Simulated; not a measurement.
# HfH₂SeClOF: geometry optimisation

Aim: relax HfH₂SeClOF at this level.

Computed with an electronic-structure code. Level: RKS PBE-D4/def2-SVP.

## Step 1: The starting structure

SMILES `[OH][Hf]([F])([Cl])[SeH]`, 7 atoms, charge 0, spin multiplicity 1.

Atoms are counted from 1 here; the program's logs count them from 0.

Bond lengths: O1–Hf2 1.909 Å, O1–H6 0.966 Å, Hf2–F3 1.913 Å, Hf2–Cl4 2.367 Å, Hf2–Se5 2.589 Å, Se5–H7 1.489 Å. Angles: Hf2–O1–H6 171.8°, O1–Hf2–F3 113.4°, O1–Hf2–Cl4 109.3°, O1–Hf2–Se5 108.0°, F3–Hf2–Cl4 110.1°, F3–Hf2–Se5 105.9°, Cl4–Hf2–Se5 110.0°, Hf2–Se5–H7 88.6°.

Geometry (Å):

```
O    -0.90214    0.35646    1.24337
Hf    0.22705   -0.60253    0.03905
F     1.59593   -1.60857    0.91913
Cl   -1.09833   -2.03387   -1.30132
Se    1.45750    1.12064   -1.45112
H    -1.44546    0.74168    1.94322
H     0.22665    1.95818   -1.43794
```

## Step 2: Relaxation

input.yaml reads:

```yaml
crystal:
  periodic: [false, false, false]
  atoms:
    - { symbol: O, position_ang: [-0.902141, 0.356458, 1.243371] }
    - { symbol: Hf, position_ang: [0.227049, -0.602532, 0.039053] }
    - { symbol: F, position_ang: [1.595933, -1.608566, 0.919132] }
    - { symbol: Cl, position_ang: [-1.098332, -2.033865, -1.301317] }
    - { symbol: Se, position_ang: [1.457498, 1.120641, -1.45112] }
    - { symbol: H, position_ang: [-1.445456, 0.741681, 1.943224] }
    - { symbol: H, position_ang: [0.226648, 1.958183, -1.437943] }
basis:
  gaussian: { orbitals: def2-SVP }
hamiltonian:
  xc: pbe
  dispersion: d4
output:
  forces: true
relax:
  f_tol: 0.003
  max_steps: 120
```

Launch:

```console
> dft run input.yaml --threads 1 --pin off --max-ram 2560MiB --backend cpu --events-out ev --progress --plain --runs-dir out
```

Log, shortened:

```text
Warning: RAYON_NUM_THREADS=1 ignored (pool sized by the plan → 1); use --threads N
[...]
Functional definition: PBE
[...]
1262 factors; their error is unknown
[...]
mean field -83948.55331197 eV, -3085.0524318418 hartree, gradient 4.1e-5 eV, S^2 0.000000; 0 other end points of the search recorded, 0 dependent functions left out
[...]
reference -83948.55338383 eV, -3085.0524344826 hartree; 41, 41 occupied and 79, 79 virtual orbitals, 1262 factors
relax step   1: F+E_penalty+E_count = -83948.72771807 eV  Δ(F+E_penalty+E_count) = +0.000e0 eV  max|allowed force component| = 1.870e-2 eV/Å  Δτ_max = 0.0000 Å  (31 SCF iters, accepted)
[...]
relax step   4: F+E_penalty+E_count = -83948.72784524 eV  Δ(F+E_penalty+E_count) = -5.902e-5 eV  max|allowed force component| = 1.306e-2 eV/Å  Δτ_max = 0.0181 Å  (32 SCF iters, accepted)
[...]
relax step   7: F+E_penalty+E_count = -83948.72794064 eV  Δ(F+E_penalty+E_count) = -2.126e-5 eV  max|allowed force component| = 1.050e-2 eV/Å  Δτ_max = 0.0085 Å  (33 SCF iters, accepted)
[...]
relax step  10: F+E_penalty+E_count = -83948.72796774 eV  Δ(F+E_penalty+E_count) = -6.817e-6 eV  max|allowed force component| = 6.372e-3 eV/Å  Δτ_max = 0.0027 Å  (33 SCF iters, accepted)
[...]
relax step  11: F+E_penalty+E_count = -83948.72797124 eV  Δ(F+E_penalty+E_count) = -3.498e-6 eV  max|allowed force component| = 3.399e-3 eV/Å  Δτ_max = 0.0024 Å  (34 SCF iters, accepted)
[...]
relax step  12: F+E_penalty+E_count = -83948.72797476 eV  Δ(F+E_penalty+E_count) = -3.520e-6 eV  max|allowed force component| = 2.523e-3 eV/Å  Δτ_max = 0.0031 Å  (34 SCF iters, accepted)
1262 factors; their error is unknown
mean field -83948.55353959 eV, -3085.0524402065 hartree, gradient 1.0e-5 eV, S^2 0.000000; 1 other end points of the search recorded, 0 dependent functions left out
[...]
reference -83948.55361132 eV, -3085.0524428428 hartree; 41, 41 occupied and 79, 79 virtual orbitals, 1262 factors
Total energy: -83948.72804650 eV, -3085.0588532171 hartree
Atom 0 at    -0.897759     0.371203     1.226172 Å, force    -0.002523     0.000383     0.000566 eV/Å
Atom 1 at     0.225470    -0.605229     0.031072 Å, force     0.001377    -0.000957     0.001063 eV/Å
Atom 2 at     1.593096    -1.606401     0.919475 Å, force    -0.000111     0.000789    -0.000445 eV/Å
Atom 3 at    -1.094094    -2.061297    -1.287246 Å, force    -0.000443     0.000269    -0.000329 eV/Å
Atom 4 at     1.441573     1.108054    -1.482051 Å, force     0.000268     0.000048    -0.000635 eV/Å
Atom 5 at    -1.450350     0.740370     1.927592 Å, force     0.001144    -0.000411    -0.000244 eV/Å
Atom 6 at     0.243263     1.985299    -1.380614 Å, force     0.000288    -0.000120     0.000024 eV/Å
Dipole moment:    -0.377713     0.370398     0.450155 e Å
```

It took 95 s on 1 thread of Arm Neoverse V1, shared host; peak memory 0.19 GiB.

Step by step:

```
step  energy from step 1 (eV)  largest force component (eV/Å)
   1                   0.0000                          0.0187
   2                   0.0000                          0.0071
   3                  -0.0001                          0.0069
   4                  -0.0001                          0.0131
   5                  -0.0002                          0.0129
   6                  -0.0002                          0.0150
   7                  -0.0002                          0.0105
   8                  -0.0002                          0.0049
   9                  -0.0002                          0.0035
  10                  -0.0003                          0.0064
  11                  -0.0003                          0.0034
  12                  -0.0003                          0.0025
```

Bond lengths before and after, largest changes first:

```
   bond  before (Å)  after (Å)  change (Å)
Hf2–Cl4       2.367      2.366      -0.001
 O1–Hf2       1.909      1.909      -0.000
 Hf2–F3       1.913      1.914      +0.000
 Se5–H7       1.489      1.489      -0.000
  O1–H6       0.966      0.966      +0.000
Hf2–Se5       2.589      2.589      -0.000
```

## Step 3: Results

| quantity | value |
| --- | --- |
| energy gained | 0.0003 eV |
| root mean square move | 0.033 Å |
| dipole moment | 3.34 D |

**Reading.** Bond lengths: O1–Hf2 1.909 Å, O1–H6 0.966 Å, Hf2–F3 1.914 Å, Hf2–Cl4 2.366 Å, Hf2–Se5 2.589 Å, Se5–H7 1.489 Å. Angles: Hf2–O1–H6 170.6°, O1–Hf2–F3 113.4°, O1–Hf2–Cl4 109.6°, O1–Hf2–Se5 107.7°, F3–Hf2–Cl4 109.6°, F3–Hf2–Se5 106.4°, Cl4–Hf2–Se5 110.1°, Hf2–Se5–H7 88.4°. No frequencies were computed here.
